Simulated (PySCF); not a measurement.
# Mn: excitation energy in dyall-av2z

Aim: the excitation energy of manganese from differences of total energies, at each level of theory, and how far each lands from the tabulated value where there is one.

Method: unrestricted determinants in a Gaussian basis, no spin-orbit coupling in the energies. Code: PySCF 2.14.0.

## 1. What is computed

| Quantity | Value |
| --- | --- |
| Element | manganese (Z = 25) |
| Basis | dyall-av2z (16s12p7d2f, 101 functions) |
| Hamiltonian | no relativity, point nucleus |
| State 1 | Mn: [Ar] 3d7, high-spin 4F determinant (an excited configuration) |
| Needed too, but not shown | Mn [Ar] 3d5 4s2 (6S) |
| Methods | UHF, LDA, PBE, PBE0, r2SCAN, TPSS, B2PLYP, wB97X-V, wB97M-V, MP2 |
| Core shells frozen in the correlated runs | valence: [Ar] (for Mn) |

The outer shells:

Mn [Ar] 3d7
```
[Ar] core
3d [↑↓][↑↓][↑ ][↑ ][↑ ]
```

The runs were made by one driver on top of PySCF. The scripts below sum up each run's settings (the driver also hands on starting orbitals that pick excited configurations, and frozen orbitals as a list rather than a count), and the logs come from the driver's own runs. The driver starts from symmetry-adapted Hartree-Fock orbitals, holds the occupation by maximum overlap and uses a logarithmic radial grid for functionals, so a plain start would take other cycles.

The integrals over 101 functions and the set-up took 0.34 s of CPU time.

## 2. Mn [Ar] 3d7

#### UHF

Input file input.py:

```python
from pyscf import gto, scf, dft, mp, cc
import basis_set_exchange as bse
mol = gto.M(atom="Mn 0 0 0", charge=0, spin=3, symmetry="D2h",
            basis=gto.basis.parse(bse.get_basis("dyall-av2z", elements=["Mn"], fmt="nwchem")))
mf = scf.UHF(mol)
mf.irrep_nelec = {'Ag': (5, 4), 'B1g': (1, 1), 'B2g': (1, 0), 'B3g': (1, 0), 'B1u': (2, 2), 'B2u': (2, 2), 'B3u': (2, 2)}
mf.kernel()
```

What it wrote:

```text
damping factor = 0
level_shift factor = 0
DIIS = <class 'pyscf.scf.diis.CDIIS'>
diis_start_cycle = 1
diis_space = 10
diis_damp = 0
SCF conv_tol = 1e-09
SCF conv_tol_grad = None
number electrons alpha = 14  beta = 11
cycle= 1 E= -1149.53575967516  delta_E= -0.00211  |g|= 0.0152  |ddm|= 0.0179
cycle= 2 E= -1149.53582182706  delta_E= -6.22e-05  |g|= 0.00584  |ddm|= 0.00621
cycle= 3 E= -1149.53583334243  delta_E= -1.15e-05  |g|= 0.00569  |ddm|= 0.0036
cycle= 4 E= -1149.53584640641  delta_E= -1.31e-05  |g|= 0.0022  |ddm|= 0.00339
cycle= 5 E= -1149.53586720757  delta_E= -2.08e-05  |g|= 0.00141  |ddm|= 0.00807
cycle= 6 E= -1149.53587960197  delta_E= -1.24e-05  |g|= 0.000329  |ddm|= 0.0111
cycle= 7 E= -1149.53587986796  delta_E= -2.66e-07  |g|= 0.00013  |ddm|= 0.0014
cycle= 8 E= -1149.53587988021  delta_E= -1.22e-08  |g|= 1.78e-05  |ddm|= 0.000179
cycle= 9 E= -1149.53587988073  delta_E= -5.21e-10  |g|= 8.36e-06  |ddm|= 3.61e-05
converged SCF energy = -1149.53587988073  <S^2> = 4.1599851  2S+1 = 4.1999929
```

CPU time 4.6 s on a shared host, the integrals not counted.

Orbital energies by shell (radii are means over both spins):

| shell | electrons | mean orbital energy (eV) | spread (eV) | rms radius (bohr) |
| --- | --- | --- | --- | --- |
| 1s β | 1 | -6539.7 | 0 | 0.0713 |
| 1s α | 1 | -6539.7 | 0 | 0.0713 |
| 2s α | 1 | -786.97 | 0 | 0.305 |
| 2s β | 1 | -784.47 | 0 | 0.305 |
| 2p α | 3 | -670.18 | 0 | 0.274 |
| 2p β | 3 | -667.74 | 0 | 0.274 |
| 3s α | 1 | -101.40 | 0 | 0.932 |
| 3s β | 1 | -93.540 | 0 | 0.932 |
| 3p α | 3 | -66.436 | 0 | 1.01 |
| 3p β | 3 | -56.887 | 0 | 1.01 |
| 3d α | 5 | -10.204 | 0.718 | 2.04 |
| 3d β | 2 | -2.758 | 0 | 2.04 |

⟨S²⟩ = 4.160, ⟨L²⟩ = 12.01.

Spin-orbit constants on these orbitals (cm⁻¹; bare nucleus, screened nucleus, mean field): 3d 530.7, 318.4, 281.0. To first order in LS coupling the lowest level has J = 9/2 and lies 0.0523 eV below the centre of the term.

⟨S²⟩ = 4.16 against 3.75 shows spin contamination.

#### LDA

input.py differs from the last one in:

```diff
@@ -4,3 +4,3 @@
             basis=gto.basis.parse(bse.get_basis("dyall-av2z", elements=["Mn"], fmt="nwchem")))
-mf = scf.UHF(mol)
+mf = dft.UKS(mol, xc="LDA,VWN")
 mf.irrep_nelec = {'Ag': (5, 4), 'B1g': (1, 1), 'B2g': (1, 0), 'B3g': (1, 0), 'B1u': (2, 2), 'B2u': (2, 2), 'B3u': (2, 2)}
```

What it wrote:

```text
damping factor = 0
level_shift factor = 0
DIIS = <class 'pyscf.scf.diis.CDIIS'>
diis_start_cycle = 1
diis_space = 10
diis_damp = 0
SCF conv_tol = 1e-09
SCF conv_tol_grad = None
number electrons alpha = 14  beta = 11
XC functionals = LDA,VWN
    P. A. M. Dirac.,  Math. Proc. Cambridge Philos. Soc. 26, 376 (1930)
    F. Bloch.,  Z. Phys. 57, 545 (1929)
    S. H. Vosko, L. Wilk, and M. Nusair.,  Can. J. Phys. 58, 1200 (1980)
cycle= 1 E= -1148.46868606184  delta_E= -0.0535  |g|= 0.12  |ddm|= 0.267
cycle= 2 E= -1148.38862111731  delta_E= 0.0801  |g|= 0.582  |ddm|= 0.315
cycle= 3 E= -1148.47203121117  delta_E= -0.0834  |g|= 0.109  |ddm|= 0.165
cycle= 4 E= -1148.47585177685  delta_E= -0.00382  |g|= 0.0323  |ddm|= 0.0689
cycle= 5 E= -1148.47620717527  delta_E= -0.000355  |g|= 0.00258  |ddm|= 0.0201
cycle= 6 E= -1148.4762118083  delta_E= -4.63e-06  |g|= 0.000147  |ddm|= 0.00435
cycle= 7 E= -1148.47621181555  delta_E= -7.25e-09  |g|= 2.38e-05  |ddm|= 0.000112
cycle= 8 E= -1148.47621181574  delta_E= -1.9e-10  |g|= 6.53e-07  |ddm|= 1.3e-05
converged SCF energy = -1148.47621181574  <S^2> = 3.7875801  2S+1 = 4.0187461
```

CPU time 1.8 s on a shared host, the integrals not counted.

#### PBE

input.py differs from the last one in:

```diff
@@ -4,3 +4,3 @@
             basis=gto.basis.parse(bse.get_basis("dyall-av2z", elements=["Mn"], fmt="nwchem")))
-mf = dft.UKS(mol, xc="LDA,VWN")
+mf = dft.UKS(mol, xc="PBE")
 mf.irrep_nelec = {'Ag': (5, 4), 'B1g': (1, 1), 'B2g': (1, 0), 'B3g': (1, 0), 'B1u': (2, 2), 'B2u': (2, 2), 'B3u': (2, 2)}
```

What it wrote:

```text
damping factor = 0
level_shift factor = 0
DIIS = <class 'pyscf.scf.diis.CDIIS'>
diis_start_cycle = 1
diis_space = 10
diis_damp = 0
SCF conv_tol = 1e-09
SCF conv_tol_grad = None
number electrons alpha = 14  beta = 11
XC functionals = PBE
    J. P. Perdew, K. Burke, and M. Ernzerhof.,  Phys. Rev. Lett. 77, 3865 (1996)
    J. P. Perdew, K. Burke, and M. Ernzerhof.,  Phys. Rev. Lett. 78, 1396 (1997)
    J. P. Perdew, K. Burke, and M. Ernzerhof.,  Phys. Rev. Lett. 77, 3865 (1996)
    J. P. Perdew, K. Burke, and M. Ernzerhof.,  Phys. Rev. Lett. 78, 1396 (1997)
cycle= 1 E= -1150.58416238035  delta_E= -0.0388  |g|= 0.111  |ddm|= 0.239
cycle= 2 E= -1150.50327887182  delta_E= 0.0809  |g|= 0.578  |ddm|= 0.33
cycle= 3 E= -1150.5862115908  delta_E= -0.0829  |g|= 0.134  |ddm|= 0.161
cycle= 4 E= -1150.59232759441  delta_E= -0.00612  |g|= 0.00622  |ddm|= 0.0654
cycle= 5 E= -1150.59244066559  delta_E= -0.000113  |g|= 0.00361  |ddm|= 0.0246
cycle= 6 E= -1150.59244552173  delta_E= -4.86e-06  |g|= 0.000237  |ddm|= 0.00315
cycle= 7 E= -1150.59244553138  delta_E= -9.65e-09  |g|= 0.000123  |ddm|= 0.000126
cycle= 8 E= -1150.59244553596  delta_E= -4.58e-09  |g|= 8.56e-06  |ddm|= 5.09e-05
cycle= 9 E= -1150.59244553598  delta_E= -2e-11  |g|= 7.29e-08  |ddm|= 3.69e-06
converged SCF energy = -1150.59244553598  <S^2> = 3.7861292  2S+1 = 4.018024
```

It used 3.1 s of CPU time after the integrals (shared host).

#### PBE0

input.py differs from the last one in:

```diff
@@ -4,3 +4,3 @@
             basis=gto.basis.parse(bse.get_basis("dyall-av2z", elements=["Mn"], fmt="nwchem")))
-mf = dft.UKS(mol, xc="PBE")
+mf = dft.UKS(mol, xc="PBE0")
 mf.irrep_nelec = {'Ag': (5, 4), 'B1g': (1, 1), 'B2g': (1, 0), 'B3g': (1, 0), 'B1u': (2, 2), 'B2u': (2, 2), 'B3u': (2, 2)}
```

What it wrote:

```text
damping factor = 0
level_shift factor = 0
DIIS = <class 'pyscf.scf.diis.CDIIS'>
diis_start_cycle = 1
diis_space = 10
diis_damp = 0
SCF conv_tol = 1e-09
SCF conv_tol_grad = None
number electrons alpha = 14  beta = 11
XC functionals = PBE0
    C. Adamo and V. Barone.,  J. Chem. Phys. 110, 6158 (1999)
    M. Ernzerhof and G. E. Scuseria.,  J. Chem. Phys. 110, 5029 (1999)
cycle= 1 E= -1150.58330461895  delta_E= -0.0234  |g|= 0.0477  |ddm|= 0.138
cycle= 2 E= -1150.58738952359  delta_E= -0.00408  |g|= 0.026  |ddm|= 0.0863
cycle= 3 E= -1150.58849298782  delta_E= -0.0011  |g|= 0.0163  |ddm|= 0.0395
cycle= 4 E= -1150.58879528906  delta_E= -0.000302  |g|= 0.0435  |ddm|= 0.0572
cycle= 5 E= -1150.58934398876  delta_E= -0.000549  |g|= 0.00514  |ddm|= 0.0189
cycle= 6 E= -1150.58937000822  delta_E= -2.6e-05  |g|= 0.000724  |ddm|= 0.0106
cycle= 7 E= -1150.58937116813  delta_E= -1.16e-06  |g|= 0.000277  |ddm|= 0.00281
cycle= 8 E= -1150.58937112926  delta_E= 3.89e-08  |g|= 0.000191  |ddm|= 0.0023
cycle= 9 E= -1150.58937151118  delta_E= -3.82e-07  |g|= 0.000263  |ddm|= 0.000976
cycle= 10 E= -1150.58937069828  delta_E= 8.13e-07  |g|= 6.25e-05  |ddm|= 0.00309
cycle= 11 E= -1150.58937069923  delta_E= -9.49e-10  |g|= 4.88e-06  |ddm|= 6.75e-05
converged SCF energy = -1150.58937069923  <S^2> = 3.803976  2S+1 = 4.0268976
```

It used 5.2 s of CPU time after the integrals (shared host).

#### r2SCAN

input.py differs from the last one in:

```diff
@@ -4,3 +4,3 @@
             basis=gto.basis.parse(bse.get_basis("dyall-av2z", elements=["Mn"], fmt="nwchem")))
-mf = dft.UKS(mol, xc="PBE0")
+mf = dft.UKS(mol, xc="R2SCAN")
 mf.irrep_nelec = {'Ag': (5, 4), 'B1g': (1, 1), 'B2g': (1, 0), 'B3g': (1, 0), 'B1u': (2, 2), 'B2u': (2, 2), 'B3u': (2, 2)}
```

What it wrote:

```text
damping factor = 0
level_shift factor = 0
DIIS = <class 'pyscf.scf.diis.CDIIS'>
diis_start_cycle = 1
diis_space = 10
diis_damp = 0
SCF conv_tol = 1e-09
SCF conv_tol_grad = None
number electrons alpha = 14  beta = 11
XC functionals = R2SCAN
    J. W. Furness, A. D. Kaplan, J. Ning, J. P. Perdew, and J. Sun.,  J. Phys. Chem. Lett. 11, 8208-8215 (2020)
    J. W. Furness, A. D. Kaplan, J. Ning, J. P. Perdew, and J. Sun.,  J. Phys. Chem. Lett. 11, 9248-9248 (2020)
    J. W. Furness, A. D. Kaplan, J. Ning, J. P. Perdew, and J. Sun.,  J. Phys. Chem. Lett. 11, 8208-8215 (2020)
    J. W. Furness, A. D. Kaplan, J. Ning, J. P. Perdew, and J. Sun.,  J. Phys. Chem. Lett. 11, 9248-9248 (2020)
cycle= 1 E= -1150.77823205436  delta_E= -0.0277  |g|= 0.0429  |ddm|= 0.188
cycle= 2 E= -1150.77296991895  delta_E= 0.00526  |g|= 0.171  |ddm|= 0.148
cycle= 3 E= -1150.78021476071  delta_E= -0.00724  |g|= 0.062  |ddm|= 0.0437
cycle= 4 E= -1150.78172317813  delta_E= -0.00151  |g|= 0.0149  |ddm|= 0.0386
cycle= 5 E= -1150.78192168758  delta_E= -0.000199  |g|= 0.0033  |ddm|= 0.0293
cycle= 6 E= -1150.78192691385  delta_E= -5.23e-06  |g|= 0.000846  |ddm|= 0.00447
cycle= 7 E= -1150.78192717299  delta_E= -2.59e-07  |g|= 5.48e-05  |ddm|= 0.000483
cycle= 8 E= -1150.78192717561  delta_E= -2.62e-09  |g|= 4.55e-06  |ddm|= 0.000125
cycle= 9 E= -1150.78192717562  delta_E= -1.09e-11  |g|= 9.78e-07  |ddm|= 1.08e-05
converged SCF energy = -1150.78192717562  <S^2> = 3.8125008  2S+1 = 4.0311293
```

It used 7.9 s of CPU time after the integrals (shared host).

#### TPSS

input.py differs from the last one in:

```diff
@@ -4,3 +4,3 @@
             basis=gto.basis.parse(bse.get_basis("dyall-av2z", elements=["Mn"], fmt="nwchem")))
-mf = dft.UKS(mol, xc="R2SCAN")
+mf = dft.UKS(mol, xc="TPSS")
 mf.irrep_nelec = {'Ag': (5, 4), 'B1g': (1, 1), 'B2g': (1, 0), 'B3g': (1, 0), 'B1u': (2, 2), 'B2u': (2, 2), 'B3u': (2, 2)}
```

What it wrote:

```text
damping factor = 0
level_shift factor = 0
DIIS = <class 'pyscf.scf.diis.CDIIS'>
diis_start_cycle = 1
diis_space = 10
diis_damp = 0
SCF conv_tol = 1e-09
SCF conv_tol_grad = None
number electrons alpha = 14  beta = 11
XC functionals = TPSS
    J. Tao, J. P. Perdew, V. N. Staroverov, and G. E. Scuseria.,  Phys. Rev. Lett. 91, 146401 (2003)
    J. P. Perdew, J. Tao, V. N. Staroverov, and G. E. Scuseria.,  J. Chem. Phys. 120, 6898 (2004)
    J. Tao, J. P. Perdew, V. N. Staroverov, and G. E. Scuseria.,  Phys. Rev. Lett. 91, 146401 (2003)
    J. P. Perdew, J. Tao, V. N. Staroverov, and G. E. Scuseria.,  J. Chem. Phys. 120, 6898 (2004)
cycle= 1 E= -1150.85540096078  delta_E= -0.0363  |g|= 0.0814  |ddm|= 0.239
cycle= 2 E= -1150.81171777498  delta_E= 0.0437  |g|= 0.43  |ddm|= 0.268
cycle= 3 E= -1150.85782644382  delta_E= -0.0461  |g|= 0.109  |ddm|= 0.12
cycle= 4 E= -1150.86196853131  delta_E= -0.00414  |g|= 0.0092  |ddm|= 0.0538
cycle= 5 E= -1150.86215012072  delta_E= -0.000182  |g|= 0.0067  |ddm|= 0.0318
cycle= 6 E= -1150.86216524139  delta_E= -1.51e-05  |g|= 0.000432  |ddm|= 0.00429
cycle= 7 E= -1150.86216529477  delta_E= -5.34e-08  |g|= 9.34e-05  |ddm|= 0.000259
cycle= 8 E= -1150.86216529757  delta_E= -2.81e-09  |g|= 7.38e-06  |ddm|= 4.47e-05
cycle= 9 E= -1150.86216529759  delta_E= -2.07e-11  |g|= 3.4e-07  |ddm|= 6.49e-06
converged SCF energy = -1150.86216529759  <S^2> = 3.7741057  2S+1 = 4.0120347
```

It used 7.6 s of CPU time after the integrals (shared host).

#### B2PLYP

input.py differs from the last one in:

```diff
@@ -4,3 +4,3 @@
             basis=gto.basis.parse(bse.get_basis("dyall-av2z", elements=["Mn"], fmt="nwchem")))
-mf = dft.UKS(mol, xc="TPSS")
+mf = dft.UKS(mol, xc="0.53*HF + 0.47*B88, 0.73*LYP")
 mf.irrep_nelec = {'Ag': (5, 4), 'B1g': (1, 1), 'B2g': (1, 0), 'B3g': (1, 0), 'B1u': (2, 2), 'B2u': (2, 2), 'B3u': (2, 2)}
```

What it wrote:

```text
damping factor = 0
level_shift factor = 0
DIIS = <class 'pyscf.scf.diis.CDIIS'>
diis_start_cycle = 1
diis_space = 10
diis_damp = 0
SCF conv_tol = 1e-09
SCF conv_tol_grad = None
number electrons alpha = 14  beta = 11
XC functionals = 0.53*HF + 0.47*B88, 0.73*LYP
    A. D. Becke.,  Phys. Rev. A 38, 3098 (1988)
    C. Lee, W. Yang, and R. G. Parr.,  Phys. Rev. B 37, 785 (1988)
    B. Miehlich, A. Savin, H. Stoll, and H. Preuss.,  Chem. Phys. Lett. 157, 200 (1989)
cycle= 1 E= -1150.44617241929  delta_E= -0.0111  |g|= 0.0415  |ddm|= 0.0804
cycle= 2 E= -1150.44910273867  delta_E= -0.00293  |g|= 0.0251  |ddm|= 0.0654
cycle= 3 E= -1150.45345174512  delta_E= -0.00435  |g|= 0.0267  |ddm|= 0.117
cycle= 4 E= -1150.46630462014  delta_E= -0.0129  |g|= 0.0622  |ddm|= 0.183
cycle= 5 E= -1150.46487101622  delta_E= 0.00143  |g|= 0.0616  |ddm|= 0.0156
cycle= 6 E= -1150.45298442156  delta_E= 0.0119  |g|= 0.0551  |ddm|= 0.194
cycle= 7 E= -1150.45139628115  delta_E= 0.00159  |g|= 0.028  |ddm|= 0.118
cycle= 8 E= -1150.45168007744  delta_E= -0.000284  |g|= 0.0149  |ddm|= 0.0422
cycle= 9 E= -1150.45176397916  delta_E= -8.39e-05  |g|= 0.00789  |ddm|= 0.016
cycle= 10 E= -1150.45172491016  delta_E= 3.91e-05  |g|= 0.00123  |ddm|= 0.0261
cycle= 11 E= -1150.45172830395  delta_E= -3.39e-06  |g|= 0.000939  |ddm|= 0.0081
cycle= 12 E= -1150.45172244877  delta_E= 5.86e-06  |g|= 0.000663  |ddm|= 0.00508
cycle= 13 E= -1150.45171345324  delta_E= 9e-06  |g|= 0.00091  |ddm|= 0.012
cycle= 14 E= -1150.45171417346  delta_E= -7.2e-07  |g|= 0.000364  |ddm|= 0.00355
cycle= 15 E= -1150.45171375988  delta_E= 4.14e-07  |g|= 0.000265  |ddm|= 0.00202
cycle= 16 E= -1150.45171378968  delta_E= -2.98e-08  |g|= 2.55e-05  |ddm|= 0.000566
cycle= 17 E= -1150.45171378515  delta_E= 4.53e-09  |g|= 9.26e-06  |ddm|= 0.000173
cycle= 18 E= -1150.4517137845  delta_E= 6.47e-10  |g|= 5.98e-07  |ddm|= 8.7e-05
converged SCF energy = -1150.4517137845  <S^2> = 3.8464479  2S+1 = 4.0479367
```

CPU time 9.2 s on a shared host, the integrals not counted.

Script and log cover the SCF part. The PT2 part, added by the driver, -0.30604 hartree before scaling by 0.27, brings the total to -1150.534344 hartree.

#### wB97X-V

Input file input.py:

```python
from pyscf import gto, scf, dft, mp, cc
import basis_set_exchange as bse
mol = gto.M(atom="Mn 0 0 0", charge=0, spin=3, symmetry="D2h",
            basis=gto.basis.parse(bse.get_basis("dyall-av2z", elements=["Mn"], fmt="nwchem")))
mf = dft.UKS(mol, xc="WB97X_V")
mf.irrep_nelec = {'Ag': (5, 4), 'B1g': (1, 1), 'B2g': (1, 0), 'B3g': (1, 0), 'B1u': (2, 2), 'B2u': (2, 2), 'B3u': (2, 2)}
mf.kernel()
```

What it wrote:

```text
damping factor = 0
level_shift factor = 0
DIIS = <class 'pyscf.scf.diis.CDIIS'>
diis_start_cycle = 1
diis_space = 10
diis_damp = 0
SCF conv_tol = 1e-09
SCF conv_tol_grad = None
number electrons alpha = 14  beta = 11
XC functionals = WB97X_V
    N. Mardirossian and M. Head-Gordon.,  Phys. Chem. Chem. Phys. 16, 9904-9924 (2014)
NLC functional = WB97X_V
cycle= 1 E= -1150.64876338524  delta_E= -0.0252  |g|= 0.0716  |ddm|= 0.124
cycle= 2 E= -1150.65411417708  delta_E= -0.00535  |g|= 0.0853  |ddm|= 0.0781
cycle= 3 E= -1150.65651140292  delta_E= -0.0024  |g|= 0.041  |ddm|= 0.0433
cycle= 4 E= -1150.65970291253  delta_E= -0.00319  |g|= 0.0267  |ddm|= 0.0834
cycle= 5 E= -1150.66053418305  delta_E= -0.000831  |g|= 0.00565  |ddm|= 0.0525
cycle= 6 E= -1150.66058794616  delta_E= -5.38e-05  |g|= 0.00184  |ddm|= 0.0144
cycle= 7 E= -1150.66059269748  delta_E= -4.75e-06  |g|= 0.000592  |ddm|= 0.00399
cycle= 8 E= -1150.66059420378  delta_E= -1.51e-06  |g|= 0.000701  |ddm|= 0.00102
cycle= 9 E= -1150.66058986536  delta_E= 4.34e-06  |g|= 0.000104  |ddm|= 0.00506
cycle= 10 E= -1150.66058988148  delta_E= -1.61e-08  |g|= 5.56e-05  |ddm|= 0.000497
cycle= 11 E= -1150.66058990129  delta_E= -1.98e-08  |g|= 4.83e-05  |ddm|= 0.00019
cycle= 12 E= -1150.66058987433  delta_E= 2.7e-08  |g|= 3.98e-05  |ddm|= 0.000293
cycle= 13 E= -1150.66058985418  delta_E= 2.01e-08  |g|= 1.41e-05  |ddm|= 0.000455
cycle= 14 E= -1150.66058985422  delta_E= -3.64e-11  |g|= 4.36e-07  |ddm|= 2.52e-05
converged SCF energy = -1150.66058985422  <S^2> = 3.7852796  2S+1 = 4.0176011
```

It used 8.7 s of CPU time after the integrals (shared host).

#### wB97M-V

input.py differs from the last one in:

```diff
@@ -4,3 +4,3 @@
             basis=gto.basis.parse(bse.get_basis("dyall-av2z", elements=["Mn"], fmt="nwchem")))
-mf = dft.UKS(mol, xc="WB97X_V")
+mf = dft.UKS(mol, xc="WB97M_V")
 mf.irrep_nelec = {'Ag': (5, 4), 'B1g': (1, 1), 'B2g': (1, 0), 'B3g': (1, 0), 'B1u': (2, 2), 'B2u': (2, 2), 'B3u': (2, 2)}
```

What it wrote:

```text
damping factor = 0
level_shift factor = 0
DIIS = <class 'pyscf.scf.diis.CDIIS'>
diis_start_cycle = 1
diis_space = 10
diis_damp = 0
SCF conv_tol = 1e-09
SCF conv_tol_grad = None
number electrons alpha = 14  beta = 11
XC functionals = WB97M_V
    N. Mardirossian and M. Head-Gordon.,  J. Chem. Phys. 144, 214110 (2016)
NLC functional = WB97M_V
cycle= 1 E= -1150.72859456881  delta_E= -0.0214  |g|= 0.0491  |ddm|= 0.12
cycle= 2 E= -1150.73446496495  delta_E= -0.00587  |g|= 0.0314  |ddm|= 0.0812
cycle= 3 E= -1150.7377551578  delta_E= -0.00329  |g|= 0.0307  |ddm|= 0.075
cycle= 4 E= -1150.7384922541  delta_E= -0.000737  |g|= 0.0206  |ddm|= 0.0263
cycle= 5 E= -1150.7395381281  delta_E= -0.00105  |g|= 0.00902  |ddm|= 0.0716
cycle= 6 E= -1150.73958299838  delta_E= -4.49e-05  |g|= 0.00192  |ddm|= 0.0088
cycle= 7 E= -1150.73958584988  delta_E= -2.85e-06  |g|= 0.00034  |ddm|= 0.00331
cycle= 8 E= -1150.73958768529  delta_E= -1.84e-06  |g|= 0.000518  |ddm|= 0.0019
cycle= 9 E= -1150.73958516185  delta_E= 2.52e-06  |g|= 0.000168  |ddm|= 0.0035
cycle= 10 E= -1150.73958508347  delta_E= 7.84e-08  |g|= 2.67e-05  |ddm|= 0.00082
cycle= 11 E= -1150.73958508655  delta_E= -3.08e-09  |g|= 1.91e-05  |ddm|= 7.36e-05
cycle= 12 E= -1150.73958508321  delta_E= 3.34e-09  |g|= 1.57e-05  |ddm|= 8.43e-05
cycle= 13 E= -1150.73958507855  delta_E= 4.67e-09  |g|= 4.06e-06  |ddm|= 0.000242
cycle= 14 E= -1150.73958507846  delta_E= 8.25e-11  |g|= 8.17e-07  |ddm|= 4.67e-05
converged SCF energy = -1150.73958507846  <S^2> = 3.7903843  2S+1 = 4.0201414
```

It used 13 s of CPU time after the integrals (shared host).

## 3. Mn [Ar] 3d7, continued

#### MP2 (valence)

Input file input.py:

```python
from pyscf import gto, scf, dft, mp, cc
import basis_set_exchange as bse
mol = gto.M(atom="Mn 0 0 0", charge=0, spin=3, symmetry="D2h",
            basis=gto.basis.parse(bse.get_basis("dyall-av2z", elements=["Mn"], fmt="nwchem")))
mf = scf.UHF(mol)
mf.irrep_nelec = {'Ag': (5, 4), 'B1g': (1, 1), 'B2g': (1, 0), 'B3g': (1, 0), 'B1u': (2, 2), 'B2u': (2, 2), 'B3u': (2, 2)}
mf.kernel()
mp.UMP2(mf, frozen=9).kernel()
```

This step left no log, only its results.

CPU time 0.52 s on a shared host, the integrals not counted.

With 7 electrons correlated, the MP2 correlation energy is -0.21074 hartree (-0.09106 same spin, -0.11968 opposite spin); the SCS form gives -0.17397. Largest pairs of shells: 3d-3d -0.2107.

Radial density 4πr²ρ of Mn at UHF:

| r (bohr) | density | spin density |
| --- | --- | --- |
| 0.00113 | 0.160 | 0.000 |
| 0.00190 | 0.436 | 0.000 |
| 0.00320 | 1.16 | 0.000 |
| 0.00538 | 2.94 | 0.000 |
| 0.00905 | 6.91 | -0.001 |
| 0.0152 | 14.4 | -0.001 |
| 0.0256 | 24.4 | -0.003 |
| 0.0431 | 29.9 | -0.003 |
| 0.0725 | 24.9 | -0.005 |
| 0.122 | 25.3 | 0.011 |
| 0.205 | 33.0 | 0.209 |
| 0.345 | 17.4 | 1.092 |
| 0.580 | 13.1 | 2.650 |
| 0.976 | 12.5 | 2.764 |
| 1.64 | 3.40 | 1.091 |
| 2.76 | 0.642 | 0.017 |
| 4.64 | 0.164 | -0.124 |
| 7.81 | 0.0247 | -0.024 |

## 4. The energy differences

Excitation energy: Mn [Ar] 3d5 4s2 (6S) → Mn [Ar] 3d7 (4F).

| method | value (eV) |
| --- | --- |
| UHF | 8.679 |
| LDA | 4.150 |
| PBE | 4.036 |
| PBE0 | 5.046 |
| r2SCAN | 4.837 |
| TPSS | 3.944 |
| B2PLYP | 5.099 |
| wB97X-V | 4.809 |
| wB97M-V | 5.018 |
| MP2 (valence) | 5.931 |
| SCS-MP2 (valence) | 5.757 |

A first-order spin-orbit estimate (lowest level to lowest level, LS coupling) adds -0.052 eV.

The differences also use runs on Mn [Ar] 3d5 4s2 (6S), which are not shown here.

## 5. Summary of results

```
                        quantity                              value
excitation energy, Mn → [Ar] 3d7  UHF 8.679, MP2 (valence) 5.931 eV
```

What this shows: The methods span 4.735 eV, from TPSS (3.944) to UHF (8.679). No reference value is at hand in this session. All values hold for this basis alone; no basis-set limit was taken.
